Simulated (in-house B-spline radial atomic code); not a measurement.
**Og¹¹¹⁺: symmetry-violating constants of one valence electron**

Aim: for Og¹¹¹⁺, one electron outside the core [He] 2s2 2p1/2^2, the dipole amplitudes that the weak charge of the nucleus induces, the enhancement of an electron EDM and the field-shift constants, at three levels.

Method: Dirac-Hartree-Fock, RPA and Brueckner orbitals, sums over states, B-spline basis. Code: an in-house B-spline radial atomic code, version 1.

### Step 1. The atom as given

```
element     : oganesson (Z = 118)
charge      : +111
closed core : [He] 2s2 2p1/2^2
nucleus     : mass number 295, rms radius 6.135 fm
note        : closed in jj coupling only; configuration taken from the isoelectronic series
```

### Step 2. The run

Input settings, with the grid that the program derived:

```ini
basis_form = 2
Z = 118
core_configuration = [He] 2s2 2p-2
rms_radius = 6.1351936736526005
mass_number = 295
speed_of_light = 137.035999084
box_radius = 0.625
lmax = 6
intervals = 50
virtual_cutoff = 27848.0
```

Command:

```sh
$ python run_mb.py task.json out
```

The settings stand in task.json.

The program writes no log. Results of the run, from its result record (rounded, main fields):

```text
status: converged
levels_used [hartree]:
  3s1/2: [-920.1954, -920.2217]
  4s1/2: [-488.0329, -488.0417]
  5s1/2: [-300.2536, -300.2577]
  3p1/2: [-914.4877, -914.5277]
  4p1/2: [-485.7609, -485.7749]
  5p1/2: [-299.1612, -299.1677]
  2p3/2: [-1672.891, -1672.988]
  3p3/2: [-748.5116, -748.5392]
  4p3/2: [-418.1891, -418.1998]
  3d3/2: [-742.8196, -742.8517]
  4d3/2: [-415.9842, -415.9946]
  5d3/2: [-264.3285, -264.3334]
  3d5/2: [-712.0379, -712.068]
  4d5/2: [-402.7764, -402.7872]
  5d5/2: [-257.4772, -257.4825]
lowest_core_excitation [hartree]: 570.059
```

Wall time 3.2 s (1 thread of Intel Xeon Platinum 8488C (Sapphire Rapids), shared host); peak memory 0.16 GiB.

Valence levels (eV):

```csv
state,DHF,Brueckner,shift
3s1/2,-25039.8,-25040.5,-0.716
4s1/2,-13280.1,-13280.3,-0.241
5s1/2,-8170.32,-8170.43,-0.112
3p1/2,-24884.5,-24885.6,-1.09
4p1/2,-13218.2,-13218.6,-0.379
5p1/2,-8140.59,-8140.77,-0.178
2p3/2,-45521.7,-45524.3,-2.65
3p3/2,-20368.0,-20368.8,-0.751
4p3/2,-11379.5,-11379.8,-0.292
```

### Step 3. Parity-violating amplitudes

The record's fields for this part:

```text
pnc:
  - ["4s1/2", "3s1/2", 0.7303, 0.73759, 0.73923]
  - ["3d3/2", "3s1/2", 3.4558, 3.4994, 3.5083]
  - ["4p1/2", "3p1/2", 0.69118, 0.70099, 0.7029]
  - ["2p3/2", "3p1/2", 0.92756, 0.93629, 0.93867]
  - ["5s1/2", "3s1/2", 0.31376, 0.31588, 0.31658]
```

Size of E1 per unit weak charge (10⁻¹¹ e bohr):

| pair of states | DHF | RPA | Brueckner + RPA |
| --- | --- | --- | --- |
| 4s1/2 – 3s1/2 | 0.7303 | 0.7376 | 0.7392 |
| 3d3/2 – 3s1/2 | 3.456 | 3.499 | 3.508 |
| 4p1/2 – 3p1/2 | 0.6912 | 0.7010 | 0.7029 |
| 2p3/2 – 3p1/2 | 0.9276 | 0.9363 | 0.9387 |
| 5s1/2 – 3s1/2 | 0.3138 | 0.3159 | 0.3166 |

### Step 4. T-violating constants

In the record:

```text
edm:
  - ["3s1/2", 4563.8, 4617.9, 4629.7, -44.455, -44.986, -45.101]
  - ["4s1/2", 9181.0, 9307.7, 9329.8, -90.044, -91.291, -91.507]
  - ["3p1/2", -4597.2, -4651.6, -4663.5, 44.784, 45.318, 45.434]
  - ["4p1/2", -9227.6, -9355.0, -9377.0, 90.505, 91.757, 91.974]
```

Enhancement factor of the electron EDM:

```
state    DHF    RPA  Brueckner + RPA
3s1/2   4564   4618             4630
4s1/2   9181   9308             9330
3p1/2  -4597  -4652            -4664
4p1/2  -9228  -9355            -9377
```

### Step 5. Response to the nuclear radius

In the record:

```text
field_shift [state, GHz/fm^2 (three levels)]:
  - ["3s1/2", 735120.0, 725110.0, 725210.0]
  - ["4s1/2", 293620.0, 289480.0, 289510.0]
  - ["3p1/2", 224940.0, 201020.0, 201070.0]
  - ["4p1/2", 93462.0, 84259.0, 84277.0]
  - ["2p3/2", 3.7973, -38565.0, -38568.0]
  - ["3p3/2", 1.5784, -9465.2, -9466.2]
  - ["3d3/2", 0.035133, -6285.1, -6286.0]
  - ["4d3/2", 0.022111, -2613.0, -2613.2]
  - ["3d5/2", -9.7504e-07, -4151.2, -4151.9]
  - ["4d5/2", -4.088e-07, -1785.1, -1785.3]
```

Field-shift constants (GHz/fm²):

```
state      DHF     RPA  Brueckner + RPA
3s1/2   735120  725110           725210
4s1/2   293620  289480           289510
3p1/2   224940  201020           201070
4p1/2    93462   84259            84277
2p3/2    3.797  -38565           -38568
3p3/2    1.578   -9465            -9466
3d3/2  0.03513   -6285            -6286
4d3/2  0.02211   -2613            -2613
```

### Step 6. Summary of results

| quantity | value |
| --- | --- |
| E1 (4s1/2 – 3s1/2) per unit weak charge | 0.7392 × 10⁻¹¹ e bohr |
| EDM enhancement, 3s1/2 | 4630 |
| atomic EDM per C_SP and nucleon, 3s1/2 | -45.10 × 10⁻²⁰ e cm |
| field shift, 3s1/2 | 725210 GHz/fm² |

The 4s1/2 – 3s1/2 amplitude changes by +1.00 % from DHF to RPA and by +0.22 % more on Brueckner orbitals. The EDM enhancement of 3s1/2 is 4630, so in that state the EDM exceeds the electron's own. It is not the lowest valence state computed (2p3/2). These effects come from s and p1/2 electrons at the nucleus and grow steeply with Z. 2p3/2 has no density at the nucleus, so its DHF field shift is near zero; the RPA value, -38565 GHz/fm², comes from the core's response and has the opposite sign to that of the s states. Breit, QED, the neutron skin and higher orders are left out.
